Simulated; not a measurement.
Predict the output of the script below (the DFT code, driven from Python).

Script `ip_ch3albrosb.py`:
```python
# -*- coding: utf-8 -*-
"""Removing and adding an electron on CH3AlBrOSb at fixed geometry."""

import dft

BASIS_SET = "def2-SVPD"
LEVEL = "mp2"


def energy(molecule, charge=0, unpaired=0):
    calc = molecule.calculation().basis(gaussian=BASIS_SET).correlation(LEVEL)
    if charge:
        calc = calc.charge(charge)
    if unpaired:
        calc = calc.spin("collinear", total=unpaired)
    return calc.run(threads=1, pin="off").report["free_energy_ev"]


def main():
    system = (
        dft.Crystal.molecule()
        .atom("O", [-0.9827, 1.1107, 2.2285])
        .atom("Al", [-0.5558, 0.1288, 0.7713])
        .atom("C", [0.6529, -1.0375, -0.2558])
        .atom("Sb", [-0.852, -0.9368, -1.6596])
        .atom("Br", [0.0113, 1.1637, -2.7764])
        .atom("H", [-0.6948, 2.0771, 1.9984])
        .atom("H", [1.6467, -0.5423, -0.5748])
        .atom("H", [0.8666, -2.0208, 0.2125])
    )

    # total-energy differences at one geometry
    parent = energy(system, 0, 0)
    cation = energy(system, 1, 1)
    print(f"E(N)   = {parent:.5f} eV")
    print(f"E(N-1) = {cation:.5f} eV  (1 unpaired)")
    print(f"vertical ionisation energy {cation - parent:.3f} eV")
    anion = energy(system, -1, 1)
    print(f"E(N+1) = {anion:.5f} eV  (1 unpaired)")
    print(f"vertical electron affinity {parent - anion:.3f} eV" + ("" if anion < parent else " (unbound in this basis)"))
    print(f"fundamental gap IP - EA = {cation + anion - 2 * parent:.3f} eV")


if __name__ == "__main__":
    main()
```

```console
$ python ip_ch3albrosb.py
E(N)   = -86216.48008 eV
E(N-1) = -86209.21223 eV  (1 unpaired)
vertical ionisation energy 7.268 eV
E(N+1) = -86217.14489 eV  (1 unpaired)
vertical electron affinity 0.665 eV
fundamental gap IP - EA = 6.603 eV
```

At this unrelaxed geometry removing an electron costs 7.27 eV and adding one releases 0.66 eV.

What to keep in mind:
- Total energies depend on the basis set; only differences at equal settings carry meaning.
- The geometry is a force-field or estimated start, not a minimum of this method, and the basis set is short of its limit. All parts are taken at fixed geometry, without zero-point energy. At an unrelaxed start these energies can be a whole eV from those at the minimum, and a small affinity can change sign.
- def2 sets replace the cores of elements past krypton by effective core potentials.
- Wall time of the script: 100 s on 1 thread of Arm Neoverse V1, with other jobs on the host, peak memory 0.74 GiB.
